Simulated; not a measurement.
# Er3RuC: from a guess to a relaxed structure

Aim: relax a trial structure of Er3RuC and see where it ends.

Computed with an electronic-structure code (DFT PBE, scalar-relativistic, plane waves, PAW; 4f electrons in the core of a trivalent norm-conserving potential, unless a step's input says otherwise).

## 1. Starting point

It takes space group Pm-3m (No. 221, cubic). Conventional cell: a = 4.472 Å, b = 4.472 Å, c = 4.472 Å, α = 90.00°, β = 90.00°, γ = 90.00°. Around Er (site symmetry 4/mmm) lie 2 Ru at 2.24 Å and 8 Er at 3.16 Å and 4 C at 3.16 Å. Around Ru (site symmetry m-3m) lie 6 Er at 2.24 Å. Around C (site symmetry m-3m) lie 12 Er at 3.16 Å.

Coordinates:

```
CELL_PARAMETERS angstrom
4.47172 0.00000 0.00000
0.00000 4.47172 0.00000
0.00000 0.00000 4.47172
ATOMIC_POSITIONS crystal
Er 0.00000 0.50000 0.50000
Er 0.50000 0.00000 0.50000
Er 0.50000 0.50000 0.00000
Ru 0.50000 0.50000 0.50000
C 0.00000 0.00000 0.00000
```

The cell is invented: species swapped into a database cell of CeBPd3 (Pm-3m, No. 221), with C on the Ce sites, Ru on the B sites and Er on the Pd sites. Lengths come from tabulated atomic sizes and are only a guess.

## 2. The guess as it stands, on a coarse mesh

input.yaml

```yaml
crystal:
  lattice:
    - [4.47171658, 0.0, 0.0]
    - [0.0, 4.47171658, 0.0]
    - [0.0, 0.0, 4.47171658]
  atoms:
    - { symbol: Er, position: [0.0, 0.5, 0.5] }
    - { symbol: Er, position: [0.5, 0.0, 0.5] }
    - { symbol: Er, position: [0.5, 0.5, 0.0] }
    - { symbol: Ru, position: [0.5, 0.5, 0.5] }
    - { symbol: C, position: [0.0, 0.0, 0.0] }
basis:
  ecutwfc: 770
kpoints:
  mp_grid: { grid: [4, 4, 4] }
hamiltonian:
  xc: pbe
  pseudopotentials:
    kind: paw
    paw: { Er: "pseudopotentials/pbe/nc/lanthanide_3plus/Er.nc.paw" }
scf:
  occupations: { method: gaussian, width: 0.1 }
  lower_state_search: "off"
output:
  forces: true
  stress: true
  eigenvalues: true
```

Command:

```bash
$ dft run input.yaml --threads 1 --pin off --max-ram 2560MiB --backend cpu --events-out ev --progress --plain --runs-dir out
```

What it wrote, cut to the lines that bear on the results:

```text
Warning: RAYON_NUM_THREADS=1 ignored (pool sized by the plan → 1); use --threads N
Er: read from a norm-conserving record beside PAW files; such a site has no one-centre terms, and under a hybrid no exact exchange with its core (scaled_semilocal), whatever hamiltonian.pseudopotentials.frozen_core_exchange says
[...]
Pseudopotentials: kind: paw
Pseudopotential: Er, nc, valence charge 11, recommended cutoff 761.918815 eV (normal), <dir>
Pseudopotential: Ru, paw, valence charge 16, recommended cutoff 420 eV (normal), Ru.paw
Pseudopotential: C, paw, valence charge 4, recommended cutoff 420 eV (normal), C.paw
Functional definition: PBE
[...]
Crystal: 5 atoms, lattice volume = 89.418 Å³
[...]
SCF converged after 9 iterations
Free energy (F): -9804.858412 eV
[...]
E sigma→0 (E₀):  -9804.841450 eV
Entropy (-TS):   -0.033924 eV (-6.785 meV/atom)
Fermi energy:    15.238573 eV
[...]
--- Forces (eV/Å), atoms counted from 1 ---
  atom   1  Er     0.00000000    -0.00000000     0.00000000
  atom   2  Er    -0.00000000    -0.00000000    -0.00000000
  atom   3  Er    -0.00000000    -0.00000000     0.00000000
  atom   4  Ru    -0.00000000    -0.00000000     0.00000000
  atom   5  C     -0.00000000     0.00000000     0.00000000
[...]
--- Stress (GPa, compression-positive) ---
       45.391567       0.000000       0.000000
        0.000000      45.391567       0.000000
        0.000000       0.000000      45.391567
  P = ⅓ Tr σ = 45.3916 GPa (453.916 kbar)
--- Band table (eV; the first three rows and the last of 10) ---
[...]
```

Run time: 2.6 s. Hardware: 1 thread of Intel Xeon 6975P-C (Granite Rapids), shared host; peak memory 0.45 GiB.

The probe gives pressure 45.4 GPa, largest force 0.00 eV/Å, gap on this mesh none (metal). A cheap, loose relaxation comes first.

## 3. Coarse relaxation

input.yaml, as its differences from that of step 2:

```diff
@@ -27 +27,6 @@
   eigenvalues: true
+relax:
+  adjacent_minimum: "off"
+  f_tol: 0.04
+  max_steps: 70
+  cell: { stress_tol: 0.4 }
```

Command:

```bash
$ dft run input.yaml --threads 1 --pin off --max-ram 2560MiB --backend cpu --events-out ev --progress --plain --runs-dir out
```

What it wrote:

```text
Warning: RAYON_NUM_THREADS=1 ignored (pool sized by the plan → 1); use --threads N
Er: read from a norm-conserving record beside PAW files; such a site has no one-centre terms, and under a hybrid no exact exchange with its core (scaled_semilocal), whatever hamiltonian.pseudopotentials.frozen_core_exchange says
Engine: dft, x86_64-unknown-linux-gnu
Pseudopotentials: kind: paw
Pseudopotential: Er, nc, valence charge 11, recommended cutoff 761.918815 eV (normal), <dir>
Pseudopotential: Ru, paw, valence charge 16, recommended cutoff 420 eV (normal), Ru.paw
Pseudopotential: C, paw, valence charge 4, recommended cutoff 420 eV (normal), C.paw
Functional definition: PBE
  parameter kappa = 0.804
  parameter beta = 0.06672455060314922
  exchange = pbe_x(kappa = kappa, mu = beta*pi^2/3)
  correlation = pbe_c(beta = beta)
Crystal: 5 atoms, lattice volume = 89.418 Å³
Basis set: ecut = 770 eV, 4385 PW (Γ), exchange–correlation on 90×90×90 points (8 copies of the dense FFT grid, shifted against one another)
Bands: 32, of which v1, the nominal top of the filled ones, is band 27 counted from 1 (26 counted from 0)
Symmetry: 48 space group operations
Space group: Pm-3m (ITA 221), of the structure as read, at distance tolerance 4.5e-5 Å
k-points: 10 of 64
Non-local potential: Er, projectors of the file, l = 0: 2, l = 1: 2, l = 2: 2, l = 3: 1
Non-local potential: Ru, projectors of the file, l = 0: 3, l = 1: 2, l = 2: 2, l = 3: 1
Non-local potential: C, projectors of the file, l = 0: 2, l = 1: 2, l = 2: 1
PAW form: soft (Blöchl's): semilocal exchange-correlation on the pseudo side does not see the compensation charge
PAW one-centre angular grid: Ru, 590 points (default); XC on 64 Gauss nodes
PAW one-centre angular grid: C, 110 points (default); XC on 64 Gauss nodes
Initial density: superposition of atomic densities (chi_scale 0.1, normalization cell, long waves kept (reshape's long-wave potential 0.00 eV rms))
Initial wavefunctions: pseudopotential atomic-orbital guess
Functional: x = pbe(κ = 0.804, μ = 0.2195149727645171), c = pbe(β = 0.06672455060314922)
SCF iter   1: F=—  HF=-9806.098285 eV  |F-HF|=—  |Δ(HF+E_count)|=         —  Δρ=6.84e-2  dr2=5.62e0  ethr=3.10e-3  ⟨swp⟩=6.2  Hψ=1251  notcnv=0
preconditioner: auto → Resta (q_TF=auto, 2.501 Å⁻¹)  ε∞=12.1  [insulator: Δε(μ)=0.101 eV  Ē_g=5.390 eV  σ=0.100 eV  W_gap=0.52  n_scr=26 (ndim 8)  ℏωp=18.0 eV  f_vac=0.000  D(μ)=4.74/eV (n_scr^D=32)  ε∞_Penn≈12.1]
SCF iter   2: F=—  HF=-9805.098604 eV  |F-HF|=—  |Δ(HF+E_count)|=    1.00e0  Δρ=2.60e-2  dr2=9.49e-1  ethr=3.10e-3  ⟨swp⟩=3.1  Hψ=712  notcnv=0  defer=3
SCF iter   3: F=—  HF=-9804.949223 eV  |F-HF|=—  |Δ(HF+E_count)|=   1.49e-1  Δρ=1.55e-2  dr2=3.33e-1  ethr=1.79e-3  ⟨swp⟩=2.2  Hψ=423  notcnv=0  defer=4
SCF iter   4: F=—  HF=-9804.862214 eV  |F-HF|=—  |Δ(HF+E_count)|=   8.70e-2  Δρ=4.38e-3  dr2=1.77e-2  ethr=6.29e-4  ⟨swp⟩=2.7  Hψ=505  notcnv=0  defer=4
SCF iter   5: F=—  HF=-9804.858588 eV  |F-HF|=—  |Δ(HF+E_count)|=   3.63e-3  Δρ=1.15e-3  dr2=1.57e-3  ethr=3.33e-5  ⟨swp⟩=3.0  Hψ=690  notcnv=0  defer=5
SCF iter   6: F=—  HF=-9804.858505 eV  |F-HF|=—  |Δ(HF+E_count)|=   8.32e-5  Δρ=2.84e-4  dr2=1.38e-4  ethr=2.96e-6  ⟨swp⟩=2.0  Hψ=359  notcnv=0  defer=5
SCF iter   7: F=—  HF=-9804.858495 eV  |F-HF|=—  |Δ(HF+E_count)|=   9.68e-6  Δρ=6.23e-5  dr2=2.27e-6  ethr=2.60e-7  ⟨swp⟩=2.0  Hψ=487  notcnv=0  defer=5
SCF iter   8: F=—  HF=-9804.858412 eV  |F-HF|=—  |Δ(HF+E_count)|=   8.30e-5  Δρ=1.17e-5  dr2=1.70e-7  ethr=4.27e-9  ⟨swp⟩=2.1  Hψ=529  notcnv=0  defer=5
SCF iter   9: F=-9804.858412 eV  HF=-9804.858412 eV  |F-HF|=8.76e-9  |Δ(HF+E_count)|=   9.55e-9  Δρ=3.47e-6  dr2=1.36e-8  ethr=1.89e-10  ⟨swp⟩=10.1  Hψ=1588  notcnv=0
SCF 1 converged in 9 iterations: F = -9804.858412 eV  dr2 = 1.36e-8
relax step   1: F+E_penalty+E_count = -9804.85841184 eV  Δ(F+E_penalty+E_count) = +0.000e0 eV  max|allowed force component| = 4.891e-29 eV/Å  Δτ_max = 0.0000 Å  P = +45.392 GPa  Ω = 89.418 Å³  (9 SCF iters, dr2 threshold 1.00e-7 eV, accepted)
Crystal: 5 atoms, lattice volume = 103.143 Å³
Basis set: ecut = 770 eV, 4945 PW (Γ), exchange–correlation on 90×90×90 points (8 copies of the dense FFT grid, shifted against one another)
Initial density: handed on by an earlier stage of this run
Initial wavefunctions: those handed on with the density
iter 1 solved again at ethr=7.26e-4 eV; its pass at ethr=3.10e-3 eV (dr2=3.85e-1 eV) is discarded
SCF iter   1: F=—  HF=-9807.679848 eV  |F-HF|=—  |Δ(HF+E_count)|=         —  Δρ=1.23e-2  dr2=3.84e-1  ethr=7.26e-4  ⟨swp⟩=1.6  Hψ=1991  notcnv=0
preconditioner: auto → Kerker (q_TF=auto, 2.442 Å⁻¹)  [metal: Δε(μ)=0.025 eV  Ē_g=4.822 eV  σ=0.100 eV  W_gap=0.14  n_scr=26 (ndim 8)  ℏωp=16.8 eV  f_vac=0.000  D(μ)=8.79/eV (n_scr^D=92)]
SCF iter   2: F=—  HF=-9807.637579 eV  |F-HF|=—  |Δ(HF+E_count)|=   4.23e-2  Δρ=5.67e-3  dr2=2.94e-2  ethr=7.25e-4  ⟨swp⟩=2.3  Hψ=410  notcnv=0
SCF iter   3: F=—  HF=-9807.633915 eV  |F-HF|=—  |Δ(HF+E_count)|=   3.66e-3  Δρ=3.06e-3  dr2=1.64e-2  ethr=5.54e-5  ⟨swp⟩=2.0  Hψ=461  notcnv=0
SCF iter   4: F=—  HF=-9807.630860 eV  |F-HF|=—  |Δ(HF+E_count)|=   3.05e-3  Δρ=1.46e-3  dr2=3.21e-3  ethr=3.10e-5  ⟨swp⟩=2.0  Hψ=429  notcnv=0
SCF iter   5: F=—  HF=-9807.630336 eV  |F-HF|=—  |Δ(HF+E_count)|=   5.24e-4  Δρ=4.52e-4  dr2=2.13e-4  ethr=6.05e-6  ⟨swp⟩=2.0  Hψ=496  notcnv=0
SCF iter   6: F=—  HF=-9807.630268 eV  |F-HF|=—  |Δ(HF+E_count)|=   6.81e-5  Δρ=8.76e-5  dr2=9.07e-6  ethr=4.02e-7  ⟨swp⟩=2.3  Hψ=548  notcnv=0
SCF iter   7: F=—  HF=-9807.630269 eV  |F-HF|=—  |Δ(HF+E_count)|=   6.61e-7  Δρ=2.47e-5  dr2=8.23e-7  ethr=1.71e-8  ⟨swp⟩=2.0  Hψ=436  notcnv=0
SCF iter   8: F=-9807.630269 eV  HF=-9807.630269 eV  |F-HF|=1.20e-10  |Δ(HF+E_count)|=   8.01e-8  Δρ=5.57e-6  dr2=3.78e-8  ethr=9.43e-10  ⟨swp⟩=7.5  Hψ=1427  notcnv=0
SCF 2 converged in 8 iterations: F = -9807.630269 eV  dr2 = 3.78e-8
relax step   2: F+E_penalty+E_count = -9807.63026907 eV  Δ(F+E_penalty+E_count) = -2.772e0 eV  max|allowed force component| = 1.186e-29 eV/Å  Δτ_max = 0.0000 Å  P = +22.858 GPa  Ω = 103.143 Å³  energy of the carried Pulay correction = -7.884e-4 eV  (8 SCF iters, dr2 threshold 5.00e-7 eV, accepted)
Crystal: 5 atoms, lattice volume = 118.205 Å³
Basis set: ecut = 770 eV, 5743 PW (Γ), exchange–correlation on 90×90×90 points (8 copies of the dense FFT grid, shifted against one another)
iter 1 solved again at ethr=3.32e-4 eV; its pass at ethr=3.10e-3 eV (dr2=1.76e-1 eV) is discarded
SCF iter   1: F=—  HF=-9809.141466 eV  |F-HF|=—  |Δ(HF+E_count)|=         —  Δρ=9.03e-3  dr2=1.74e-1  ethr=3.32e-4  ⟨swp⟩=1.3  Hψ=1993  notcnv=0
preconditioner: auto → Resta (q_TF=auto, 2.387 Å⁻¹)  ε∞=14.2  [insulator: Δε(μ)=0.128 eV  Ē_g=4.310 eV  σ=0.100 eV  W_gap=0.63  n_scr=26 (ndim 8)  ℏωp=15.7 eV  f_vac=0.000  D(μ)=3.87/eV (n_scr^D=26)  ε∞_Penn≈14.2]
SCF iter   2: F=—  HF=-9809.122305 eV  |F-HF|=—  |Δ(HF+E_count)|=   1.92e-2  Δρ=4.97e-3  dr2=2.73e-2  ethr=3.28e-4  ⟨swp⟩=2.3  Hψ=445  notcnv=0
preconditioner: auto → Kerker (q_TF=auto, 2.387 Å⁻¹)  [metal: Δε(μ)=0.053 eV  Ē_g=4.258 eV  σ=0.100 eV  W_gap=0.29  n_scr=26 (ndim 8)  ℏωp=15.7 eV  f_vac=0.000  D(μ)=4.94/eV (n_scr^D=32)]
SCF iter   3: F=—  HF=-9809.119944 eV  |F-HF|=—  |Δ(HF+E_count)|=   2.36e-3  Δρ=2.52e-3  dr2=6.14e-3  ethr=5.15e-5  ⟨swp⟩=2.0  Hψ=460  notcnv=0
SCF iter   4: F=—  HF=-9809.119433 eV  |F-HF|=—  |Δ(HF+E_count)|=   5.10e-4  Δρ=4.04e-4  dr2=4.02e-4  ethr=1.16e-5  ⟨swp⟩=2.0  Hψ=429  notcnv=0
SCF iter   5: F=—  HF=-9809.119344 eV  |F-HF|=—  |Δ(HF+E_count)|=   8.93e-5  Δρ=2.41e-4  dr2=9.07e-5  ethr=7.59e-7  ⟨swp⟩=2.7  Hψ=535  notcnv=0
SCF iter   6: F=—  HF=-9809.119331 eV  |F-HF|=—  |Δ(HF+E_count)|=   1.34e-5  Δρ=4.79e-5  dr2=3.01e-6  ethr=1.71e-7  ⟨swp⟩=2.0  Hψ=513  notcnv=0
SCF iter   7: F=—  HF=-9809.119331 eV  |F-HF|=—  |Δ(HF+E_count)|=   7.41e-7  Δρ=1.86e-5  dr2=5.10e-7  ethr=9.43e-10  ⟨swp⟩=8.1  Hψ=1515  notcnv=0
SCF iter   8: F=-9809.119332 eV  HF=-9809.119332 eV  |F-HF|=1.33e-8  |Δ(HF+E_count)|=   1.50e-7  Δρ=3.82e-6  dr2=3.35e-8  ethr=9.43e-10  ⟨swp⟩=4.5  Hψ=1180  notcnv=0
SCF 3 converged in 8 iterations: F = -9809.119332 eV  dr2 = 3.35e-8
relax step   3: F+E_penalty+E_count = -9809.11933152 eV  Δ(F+E_penalty+E_count) = -1.489e0 eV  max|allowed force component| = 1.673e-29 eV/Å  Δτ_max = 0.0000 Å  P = +9.432 GPa  Ω = 118.205 Å³  energy of the carried Pulay correction = -1.535e-3 eV  (8 SCF iters, dr2 threshold 5.00e-7 eV, accepted)
[... 14 lines left out ...]
relax step   4: F+E_penalty+E_count = -9809.51790833 eV  Δ(F+E_penalty+E_count) = -3.986e-1 eV  max|allowed force component| = 6.342e-29 eV/Å  Δτ_max = 0.0000 Å  P = +0.698 GPa  Ω = 131.673 Å³  energy of the carried Pulay correction = -2.118e-3 eV  (8 SCF iters, dr2 threshold 5.00e-7 eV, accepted)
[... 11 lines left out ...]
relax step   5: F+E_penalty+E_count = -9809.52080652 eV  Δ(F+E_penalty+E_count) = -2.898e-3 eV  max|allowed force component| = 8.204e-30 eV/Å  Δτ_max = 0.0000 Å  P = +0.088 GPa  Ω = 132.882 Å³  energy of the carried Pulay correction = -2.167e-3 eV  (6 SCF iters, dr2 threshold 5.00e-7 eV, accepted)
[... 11 lines left out ...]
relax step   6: F+E_penalty+E_count = -9809.60131299 eV  Δ(F+E_penalty+E_count) = -8.051e-2 eV  max|allowed force component| = 1.592e-29 eV/Å  Δτ_max = 0.0000 Å  P = +0.970 GPa  Ω = 132.882 Å³  stress off target by 9.70e-1 GPa  SCF on the basis re-selected at this cell (its energy is not comparable with the rows above)  (6 SCF iters)
[... 11 lines left out ...]
relax step   7: F+E_penalty+E_count = -9809.60788421 eV  Δ(F+E_penalty+E_count) = -6.571e-3 eV  max|allowed force component| = 8.691e-30 eV/Å  Δτ_max = 0.0000 Å  P = +0.098 GPa  Ω = 134.906 Å³  energy of the carried Pulay correction = -8.788e-5 eV  (5 SCF iters, dr2 threshold 5.00e-7 eV, accepted)
iter 1 solved again at ethr=5.90e-7 eV; its pass at ethr=3.10e-3 eV (dr2=3.13e-4 eV) is discarded
SCF iter   1: F=—  HF=-9809.607711 eV  |F-HF|=—  |Δ(HF+E_count)|=         —  Δρ=4.58e-5  dr2=4.71e-7  ethr=5.90e-7  ⟨swp⟩=3.4  Hψ=2258  notcnv=0
eigensolver tolerance schedule: the retry pair's looser diagonalisation over-reported the residual by 663.62 of it (diagonalisation noise at 0.14 of the residual, at the tolerance the schedule requests for it); recorded, not acted on — ethr = c·dr2/N_el stays at c = 1.0e-1
preconditioner: auto → Kerker (q_TF=auto, 2.335 Å⁻¹)  [metal: Δε(μ)=0.034 eV  Ē_g=3.862 eV  σ=0.100 eV  W_gap=0.19  n_scr=26 (ndim 8)  ℏωp=14.7 eV  f_vac=0.000  D(μ)=5.41/eV (n_scr^D=32)]
SCF iter   2: F=—  HF=-9809.607972 eV  |F-HF|=—  |Δ(HF+E_count)|=   2.61e-4  Δρ=2.34e-5  dr2=1.53e-7  ethr=8.88e-10  ⟨swp⟩=3.8  Hψ=763  notcnv=0
SCF iter   3: F=—  HF=-9809.607980 eV  |F-HF|=—  |Δ(HF+E_count)|=   7.65e-6  Δρ=1.05e-5  dr2=7.28e-8  ethr=2.90e-10  ⟨swp⟩=2.0  Hψ=377  notcnv=0
SCF iter   4: F=—  HF=-9809.607981 eV  |F-HF|=—  |Δ(HF+E_count)|=   1.39e-6  Δρ=3.14e-6  dr2=1.36e-8  ethr=1.37e-10  ⟨swp⟩=2.1  Hψ=425  notcnv=0
SCF iter   5: F=—  HF=-9809.607981 eV  |F-HF|=—  |Δ(HF+E_count)|=   5.38e-8  Δρ=1.97e-6  dr2=8.53e-9  ethr=2.56e-11  ⟨swp⟩=2.0  Hψ=431  notcnv=0
SCF iter   6: F=-9809.607982 eV  HF=-9809.607982 eV  |F-HF|=6.61e-9  |Δ(HF+E_count)|=   2.06e-8  Δρ=7.88e-7  dr2=9.03e-10  ethr=6.04e-12  ⟨swp⟩=4.4  Hψ=1235  notcnv=0
SCF 8 converged in 6 iterations: F = -9809.607982 eV  dr2 = 9.03e-10
relax step   8: F+E_penalty+E_count = -9809.60798152 eV  Δ(F+E_penalty+E_count) = -9.731e-5 eV  max|allowed force component| = 1.207e-29 eV/Å  Δτ_max = 0.0000 Å  P = +0.098 GPa  Ω = 134.906 Å³  stress off target by 9.77e-2 GPa  SCF on the basis re-selected at this cell (its energy is not comparable with the rows above)  (6 SCF iters)
basis re-selected at this cell: Δ(F+E_penalty+E_count) = -9.731e-5 eV, ΔP = +0.000 GPa vs the last step (what re-selecting the basis moved, of the pressure what is left beyond the Pulay correction that the steps carried, after the strain that the cell walked since its last selection, with what the two solves' SCF thresholds leave and, on support functions, any second-order correction that the steps lacked; it is no measure of the basis error at this ecutwfc). This SCF's stress stands 9.77e-2 GPa from its target on what of the cell is left free (relax.cell.stress_tol is 4.00e-1 GPa) and its largest allowed force component is 1.21e-29 eV/Å (relax.f_tol is 4.00e-2 eV/Å): within both
SCF converged after 6 iterations
Free energy (F): -9809.607982 eV
Harris-Foulkes:  -9809.607982 eV  (|F-HF|=6.61e-9)
Internal energy: -9809.580922 eV  (E = F + TS)
E sigma→0 (E₀):  -9809.594452 eV
Entropy (-TS):   -0.027060 eV (-5.412 meV/atom)
Fermi energy:    9.073468 eV
--- Per-component energies (eV) ---
  E_band       = -726.152964
  E_kinetic    = 1507.938559
  E_local      = -5182.884330  (includes V_loc(G=0)·N_el)
  E_nonlocal   = 357.932910
  E_hartree    = 1868.908208
  E_xc         = -1175.460586
  E_vxc        = -916.333419  (∫ρ·V_xc dr)
  E_paw        = -3560.888679  (= ΣΔE_a)
  E_vpaw       = -230.624314  (= ΣTr[D̂ρ^β])
  E_aug_tail   = 0.000049  (compensation charges beyond the density's cutoff)
  E_ewald      = -3625.127053
  E_smearing   = -0.027060  (= −TS)
  E_closure    = -0.000000  (closes the sum)
  Σ components = -9809.607982   (vs F -9809.607982, Δ=0.00e0)
--- Forces (eV/Å), atoms counted from 1 ---
  atom   1  Er    -0.00000000     0.00000000    -0.00000000
  atom   2  Er     0.00000000     0.00000000    -0.00000000
  atom   3  Er     0.00000000     0.00000000     0.00000000
  atom   4  Ru    -0.00000000     0.00000000     0.00000000
  atom   5  C     -0.00000000    -0.00000000    -0.00000000
  max |Σ_I F_I| component: 8.02e-30 eV/Å
--- Stress (GPa, compression-positive) ---
        0.097724      -0.000000       0.000000
       -0.000000       0.097724       0.000000
        0.000000       0.000000       0.097724
  P = ⅓ Tr σ = 0.0977 GPa (0.977 kbar)
--- Band table (eV; the first three rows and the last of 10) ---
  k-point 0: bands = ["-62.7076", "-42.0804", "-42.0573", "-42.0573", "-32.8936", "-32.8936", "-32.8936", "-16.0276", "-16.0276", "-16.0276", "-15.9056", "-15.9056", "-15.9056", "-15.7415", "-15.7415", "-15.7415", "0.8960", "4.6465", "5.5737", "5.5737", "5.5737", "5.8114", "5.8114", "8.8252", "8.8252", "8.8322", "8.8322", "8.8322", "8.8547", "11.7520", "11.7520", "11.7520"]
  k-point 1: bands = ["-62.7075", "-42.0788", "-42.0630", "-42.0572", "-32.8936", "-32.8936", "-32.8773", "-16.0184", "-16.0083", "-16.0083", "-15.9143", "-15.9143", "-15.9075", "-15.8305", "-15.7555", "-15.7555", "0.9972", "4.8047", "5.6068", "5.8401", "5.8628", "5.8628", "6.4159", "7.7357", "8.7779", "8.7779", "9.0607", "9.2606", "10.1800", "10.9945", "10.9945", "11.6467"]
  k-point 2: bands = ["-62.7074", "-42.0732", "-42.0727", "-42.0572", "-32.8935", "-32.8935", "-32.8611", "-15.9792", "-15.9792", "-15.9743", "-15.9532", "-15.9324", "-15.9324", "-15.9094", "-15.7698", "-15.7698", "1.1037", "4.8078", "5.6409", "5.8671", "6.2140", "6.2140", "7.1721", "8.1779", "8.6142", "8.8810", "8.8810", "9.8989", "9.8989", "10.0180", "10.9730", "11.1902"]
  k-point 9: bands = ["-62.7069", "-42.0731", "-42.0731", "-42.0731", "-32.8610", "-32.8610", "-32.8610", "-16.1806", "-16.0592", "-16.0592", "-16.0592", "-15.8670", "-15.8670", "-15.8089", "-15.8089", "-15.8089", "1.1632", "6.9654", "6.9654", "6.9654", "7.2569", "7.2569", "7.2569", "8.1954", "8.1954", "8.6727", "8.6727", "8.6727", "9.2977", "10.0640", "10.6667", "10.6667"]
--- Relaxed structure (6 steps of the walk, 6 accepted, 2 SCFs on fresh bases) ---
  F+E_penalty+E_count = -9809.60798152 eV   max|allowed force component| = 1.207e-29 eV/Å   (the final SCF, on the basis selected at the relaxed cell)
  cell:  # Å, volume = 134.9063 Å³
    - [5.128740655642682, 2.56539887123456e-34, -2.8246972517679455e-33]
    - [2.5653988712345603e-34, 5.128740655642682, 5.456801509097168e-34]
    - [-3.5950692295228405e-33, 5.456801509097168e-34, 5.128740655642682]
  atoms:
    - { symbol: Er, position: [-2.2095366891277268e-36, 0.5, 0.5] }
    - { symbol: Er, position: [0.5, -5.159324251944211e-37, 0.5] }
    - { symbol: Er, position: [0.5, 0.5, -3.5890951306653295e-37] }
    - { symbol: Ru, position: [0.5, 0.5, 0.5] }
    - { symbol: C, position: [-1.8730590202574087e-36, -2.9161397966817584e-37, 1.0991603838135886e-36] }
```

It took 24 s on 1 thread of Intel Xeon 6975P-C (Granite Rapids), shared host; peak memory 0.52 GiB.

Step by step:

```
step  E - E(step 1) (eV/cell)  largest force component (eV/Å)  pressure (GPa)  volume (Å³)
   1                   0.0000                          0.0000           45.39        89.42
   2                  -2.7719                          0.0000           22.86       103.14
   3                  -4.2609                          0.0000            9.43       118.21
   4                  -4.6595                          0.0000            0.70       131.67
   5                  -4.6624                          0.0000            0.09       132.88
   6                  -4.7429                          0.0000            0.97       132.88
   7                  -4.7495                          0.0000            0.10       134.91
   8                  -4.7496                          0.0000            0.10       134.91
```

Step 1 is the start. Steps 6, 8 each repeat the geometry before them on a plane-wave basis chosen anew, so the energy can jump there without any move.

|  | before | after | change |
| --- | --- | --- | --- |
| a (Å) | 4.472 | 5.129 | +14.7 % |
| b (Å) | 4.472 | 5.129 | +14.7 % |
| c (Å) | 4.472 | 5.129 | +14.7 % |
| volume (Å³/atom) | 17.88 | 26.98 | +50.9 % |
| shortest distance (Å) | 2.236 | 2.564 | +14.7 % |
| space group (0.01 Å) | Pm-3m | Pm-3m | same |

The run keeps the 48 symmetry operations of the start, so it could not have lowered the symmetry.

(Part 1 of 2 ends here.)
